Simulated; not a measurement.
# Mg2Ge: how the settings move a single-point run, part 2 of 2

Aim: see which settings change the result for Mg2Ge, by how much, and at what cost.

Reference level DFT, HSE06, plane waves, PAW. The steps go on from the part before.

**5. Changing settings: exchange pbe, correlation pbe, coeff 0.5, omega 0.2078**

The input, input.yaml:

```yaml
crystal:
  lattice:
    - [0.0, 3.1831012372, 3.1831012372]
    - [3.1831012372, 0.0, 3.1831012372]
    - [3.1831012372, 3.1831012372, 0.0]
  atoms:
    - { symbol: Ge, position: [0.0, 0.0, 0.0] }
    - { symbol: Mg, position: [0.25, 0.25, 0.25] }
    - { symbol: Mg, position: [0.75, 0.75, 0.75] }
kpoints:
  mp_grid: { grid: [4, 4, 4] }
hamiltonian:
  xc:
    exchange: pbe
    correlation: pbe
    exx: { coeff: 0.5, omega: 0.2078 }
scf:
  occupations: { method: fermi_dirac, width: 0.02 }
  n_extra_bands: 4
output:
  forces: true
  stress: true
  eigenvalues: true
```

On the command line:

```console
dft run input.yaml --threads 4 --pin off --max-ram 3686MiB --backend cpu --events-out ev --progress --plain --runs-dir out
```

What it wrote (excerpt; [...] marks lines left out):

```text
Warning: output.stress: scf.convergence.dr2_threshold = 1e-7 eV (the SCF's general default) is looser than the 3e-10 eV advised for a printed stress (1e-10 eV for each atom of the cell: 3). What an SCF threshold leaves in a stress goes as its square root, and in the free energy as the [...]
Warning: output.stress: scf.exx.energy_threshold = 1e-6 eV is looser than the 3e-8 eV advised for a stress under a hybrid functional (1e-8 eV for each atom of the cell: 3). Every SCF of the exchange loop can meet its threshold on dr2 while the loop round them stops early: no threshold on [...]
Warning: RAYON_NUM_THREADS=4 ignored (pool sized by the plan → 4); use --threads N
scf.n_extra_bands = 4 over 17 filled bands (N_el = 34.0): the run solves 21 bands
[...]
Pseudopotentials: kind: paw
Pseudopotential: Ge, paw, valence charge 14, recommended cutoff 420 eV (normal), Ge.paw
Pseudopotential: Mg, paw, valence charge 10, recommended cutoff 420 eV (normal), Mg.paw
Functional definition: unnamed
[...]
Crystal: 3 atoms, lattice volume = 64.503 Å³
Basis set: ecut = 420 eV, 1243 PW (Γ), exchange–correlation on 64×64×64 points (8 copies of the dense FFT grid, shifted against one another)
[...]
Frozen-core exchange: fock
[...]
SCF iter   2: F=-8146.535471 eV  HF=-8146.535471 eV  |F-HF|=5.31e-9  |Δ(HF+E_count)|=   1.03e-8  Δρ=3.91e-6  dr2=4.56e-9  ethr=6.22e-11  ⟨swp⟩=4.0  Hψ=534  notcnv=0
[...]
hybrid outer 3: dexx = +1.629e-8 eV, tail = 1.60e-8 eV, Δε = 1.97e-4 eV (about 5.11e-5 eV left of the loop's levels), ΔF = 1.11e-16 eV/Å (tail 7.43e-4)
hybrid SCF converged: 3 outer / 12 inner (+8 warm-up), last move |dexx| = 1.63e-8 eV, tail = 1.60e-8 eV
Stability not checked: this state was not tested for a lower state beside it, because the functional holds exact exchange (a hybrid, or Hartree-Fock), whose exchange loop this test does not read (fock_operator; see scf.lower_state_search)
Free energy (F): -8146.535471 eV
Frozen-core exchange: fock
[...]
E sigma→0 (E₀):  -8146.535471 eV
Fermi energy:    6.885897 eV
[...]
--- Forces (eV/Å), atoms counted from 1 ---
  atom   1  Ge     0.00000000    -0.00000000    -0.00000000
  atom   2  Mg    -0.00000000     0.00000000     0.00000000
  atom   3  Mg    -0.00000000     0.00000000     0.00000000
[...]
--- Stress (GPa, compression-positive) ---
       -0.485278      -0.000000      -0.000000
        0.000000      -0.485278       0.000000
       -0.000000       0.000000      -0.485278
  P = ⅓ Tr σ = -0.4853 GPa (-4.853 kbar)
--- Band table (eV; the first three rows and the last of 8) ---
[... band rows left out ...]
[...]
```

It took 5.2 s on 4 threads of an Arm CPU, shared host; peak memory 0.68 GiB.

A change of functional puts the total energy on another scale; the pressure goes from 0.3 to -0.5 GPa and the gap on the mesh goes from 0.52 to 0.97 eV. At this fixed cell a lower pressure means that this functional prefers a smaller volume than the reference.

**6. Variant: exchange pbe, correlation pbe, coeff 0.15, omega 0.3**

The input, input.yaml:

```yaml
crystal:
  lattice:
    - [0.0, 3.1831012372, 3.1831012372]
    - [3.1831012372, 0.0, 3.1831012372]
    - [3.1831012372, 3.1831012372, 0.0]
  atoms:
    - { symbol: Ge, position: [0.0, 0.0, 0.0] }
    - { symbol: Mg, position: [0.25, 0.25, 0.25] }
    - { symbol: Mg, position: [0.75, 0.75, 0.75] }
kpoints:
  mp_grid: { grid: [4, 4, 4] }
hamiltonian:
  xc: { exchange: pbe, correlation: pbe, exx: { coeff: 0.15, omega: 0.3 } }
scf:
  occupations: { method: fermi_dirac, width: 0.02 }
  n_extra_bands: 4
output:
  forces: true
  stress: true
  eigenvalues: true
```

On the command line:

```console
dft run input.yaml --threads 4 --pin off --max-ram 3686MiB --backend cpu --events-out ev --progress --plain --runs-dir out
```

What it wrote (excerpt; [...] marks lines left out):

```text
Warning: output.stress: scf.convergence.dr2_threshold = 1e-7 eV (the SCF's general default) is looser than the 3e-10 eV advised for a printed stress (1e-10 eV for each atom of the cell: 3). What an SCF threshold leaves in a stress goes as its square root, and in the free energy as the [...]
Warning: output.stress: scf.exx.energy_threshold = 1e-6 eV is looser than the 3e-8 eV advised for a stress under a hybrid functional (1e-8 eV for each atom of the cell: 3). Every SCF of the exchange loop can meet its threshold on dr2 while the loop round them stops early: no threshold on [...]
Warning: RAYON_NUM_THREADS=4 ignored (pool sized by the plan → 4); use --threads N
scf.n_extra_bands = 4 over 17 filled bands (N_el = 34.0): the run solves 21 bands
[...]
Pseudopotentials: kind: paw
Pseudopotential: Ge, paw, valence charge 14, recommended cutoff 420 eV (normal), Ge.paw
Pseudopotential: Mg, paw, valence charge 10, recommended cutoff 420 eV (normal), Mg.paw
Functional definition: unnamed
[...]
Crystal: 3 atoms, lattice volume = 64.503 Å³
Basis set: ecut = 420 eV, 1243 PW (Γ), exchange–correlation on 64×64×64 points (8 copies of the dense FFT grid, shifted against one another)
[...]
hybrid outer 1: dexx = +1.167e-3 eV, tail = 9.74e-6 eV
[...]
Frozen-core exchange: fock
[...]
SCF iter   3: F=-8144.128857 eV  HF=-8144.128857 eV  |F-HF|=2.07e-10  |Δ(HF+E_count)|=   1.29e-8  Δρ=1.86e-6  dr2=1.07e-8  ethr=1.20e-10  ⟨swp⟩=3.0  Hψ=336  notcnv=0
[...]
hybrid outer 2: dexx = +1.248e-7 eV, tail = 2.42e-8 eV, Δε = 1.09e-3 eV (about 7.18e-5 eV left of the loop's levels)
hybrid SCF converged: 2 outer / 8 inner (+8 warm-up), last move |dexx| = 1.25e-7 eV, tail = 2.42e-8 eV
Stability not checked: this state was not tested for a lower state beside it, because the functional holds exact exchange (a hybrid, or Hartree-Fock), whose exchange loop this test does not read (fock_operator; see scf.lower_state_search)
Free energy (F): -8144.128857 eV
Frozen-core exchange: fock
[...]
E sigma→0 (E₀):  -8144.128841 eV
Entropy (-TS):   -0.000033 eV (-0.011 meV/atom)
Fermi energy:    7.036137 eV
[...]
--- Forces (eV/Å), atoms counted from 1 ---
  atom   1  Ge     0.00000000     0.00000000    -0.00000000
  atom   2  Mg     0.00000000    -0.00000000     0.00000000
  atom   3  Mg     0.00000000    -0.00000000     0.00000000
[...]
--- Stress (GPa, compression-positive) ---
        0.737667      -0.000000      -0.000000
        0.000000       0.737667       0.000000
        0.000000      -0.000000       0.737667
  P = ⅓ Tr σ = 0.7377 GPa (7.377 kbar)
--- Band table (eV; the first three rows and the last of 8) ---
[... band rows left out ...]
[...]
```

Wall time 4.4 s (4 threads of an Arm CPU, shared host); peak memory 0.72 GiB.

After a change of functional the difference of the totals has no physical meaning; the pressure goes from 0.3 to 0.7 GPa and the gap on the mesh goes from 0.52 to 0.27 eV.

**7. Changed: n_extra_bands 24**

The input, input.yaml:

```yaml
crystal:
  lattice:
    - [0.0, 3.1831012372, 3.1831012372]
    - [3.1831012372, 0.0, 3.1831012372]
    - [3.1831012372, 3.1831012372, 0.0]
  atoms:
    - { symbol: Ge, position: [0.0, 0.0, 0.0] }
    - { symbol: Mg, position: [0.25, 0.25, 0.25] }
    - { symbol: Mg, position: [0.75, 0.75, 0.75] }
kpoints:
  mp_grid: { grid: [4, 4, 4] }
hamiltonian:
  xc: hse06
scf:
  occupations: { method: fermi_dirac, width: 0.02 }
  n_extra_bands: 24
output:
  forces: true
  stress: true
  eigenvalues: true
```

On the command line:

```console
dft run input.yaml --threads 4 --pin off --max-ram 3686MiB --backend cpu --events-out ev --progress --plain --runs-dir out
```

What it wrote (excerpt; [...] marks lines left out):

```text
Warning: output.stress: scf.convergence.dr2_threshold = 1e-7 eV (the SCF's general default) is looser than the 3e-10 eV advised for a printed stress (1e-10 eV for each atom of the cell: 3). What an SCF threshold leaves in a stress goes as its square root, and in the free energy as the [...]
Warning: output.stress: scf.exx.energy_threshold = 1e-6 eV is looser than the 3e-8 eV advised for a stress under a hybrid functional (1e-8 eV for each atom of the cell: 3). Every SCF of the exchange loop can meet its threshold on dr2 while the loop round them stops early: no threshold on [...]
Warning: RAYON_NUM_THREADS=4 ignored (pool sized by the plan → 4); use --threads N
scf.n_extra_bands = 24 over 17 filled bands (N_el = 34.0): the run solves 41 bands
[...]
Pseudopotentials: kind: paw
Pseudopotential: Ge, paw, valence charge 14, recommended cutoff 420 eV (normal), Ge.paw
Pseudopotential: Mg, paw, valence charge 10, recommended cutoff 420 eV (normal), Mg.paw
Functional definition: HSE06
[...]
Crystal: 3 atoms, lattice volume = 64.503 Å³
Basis set: ecut = 420 eV, 1243 PW (Γ), exchange–correlation on 64×64×64 points (8 copies of the dense FFT grid, shifted against one another)
[...]
hybrid outer 1: dexx = +5.750e-3 eV, tail = 6.67e-5 eV
[...]
Frozen-core exchange: fock
[...]
SCF iter   4: F=-8144.812486 eV  HF=-8144.812486 eV  |F-HF|=1.51e-10  |Δ(HF+E_count)|=   8.22e-9  Δρ=5.23e-7  dr2=2.83e-10  ethr=4.47e-11  ⟨swp⟩=3.0  Hψ=541  notcnv=0
[...]
hybrid outer 2: dexx = +3.311e-7 eV, tail = 2.74e-8 eV, Δε = 7.69e-3 eV (about 3.22e-4 eV left of the loop's levels)
hybrid SCF converged: 2 outer / 10 inner (+8 warm-up), last move |dexx| = 3.31e-7 eV, tail = 2.74e-8 eV
Stability not checked: this state was not tested for a lower state beside it, because the functional holds exact exchange (a hybrid, or Hartree-Fock), whose exchange loop this test does not read (fock_operator; see scf.lower_state_search)
Free energy (F): -8144.812486 eV
Frozen-core exchange: fock
[...]
E sigma→0 (E₀):  -8144.812486 eV
Entropy (-TS):   -0.000000 eV (-0.000 meV/atom)
Fermi energy:    6.987845 eV
[...]
--- Forces (eV/Å), atoms counted from 1 ---
  atom   1  Ge     0.00000000    -0.00000000    -0.00000000
  atom   2  Mg    -0.00000000     0.00000000     0.00000000
  atom   3  Mg    -0.00000000    -0.00000000     0.00000000
[...]
--- Stress (GPa, compression-positive) ---
        0.289342       0.000000       0.000000
       -0.000000       0.289342      -0.000000
       -0.000000       0.000000       0.289342
  P = ⅓ Tr σ = 0.2893 GPa (2.893 kbar)
--- Band table (eV; the first three rows and the last of 8) ---
[...]
```

Wall time 5.1 s (4 threads of an Arm CPU, shared host); peak memory 0.73 GiB.

Energy and cycle count are those of the reference, so the change (band count) left the result and the number of cycles as they were.

**8. Side by side**

This closing draws on all 2 parts.

```
                                                      run     ending   energy change  pressure (GPa)  gap (eV)  force (eV/Å)  cycles   time
                                                reference  converged               0             0.3      0.52          0.00      18  4.5 s
1: exchange pbe, correlation pbe, coeff 0.3, omega 0.2078  converged  not comparable             0.1      0.60          0.00      20    5 s
  2: exchange pbe, correlation pbe, coeff 0.05, omega 0.3  converged  not comparable             1.0      0.16          0.00      15  4.2 s
3: exchange pbe, correlation pbe, coeff 0.5, omega 0.2078  converged  not comparable            -0.5      0.97          0.00      20  5.2 s
  4: exchange pbe, correlation pbe, coeff 0.15, omega 0.3  converged  not comparable             0.7      0.27          0.00      16  4.4 s
                                      5: n_extra_bands 24  converged    0.0 meV/atom             0.3      0.52          0.00      18  5.1 s
```

Residual by cycle in the longest SCF loop of each run; runs are numbered as in the table. The quantity is the density residual dr2, in eV.

```
cycle  reference    run 1    run 2    run 3    run 4    run 5
    1     0.0142   0.0144   0.0137   0.0149    0.014   0.0142
    2     5.3e-4   5.3e-4   5.1e-4   5.5e-4   5.2e-4   5.2e-4
    3     1.4e-4   1.4e-4   1.3e-4   1.4e-4   1.3e-4   1.4e-4
    4     3.9e-5   3.9e-5   1.8e-5   3.7e-5   3.0e-5   3.6e-5
    5     2.1e-6   2.1e-6   2.4e-7   1.7e-6   1.0e-6   1.8e-6
    6     4.2e-8   4.2e-8   8.2e-9   2.9e-8   2.4e-8   3.0e-8
    7     1.6e-9   1.5e-9  5.7e-10  5.7e-10   1.3e-9  6.3e-10
    8    1.0e-10  9.1e-11        -  1.2e-10  9.5e-11  9.0e-11
```

**Reading.** «n_extra_bands 24» leaves the energy as it was.
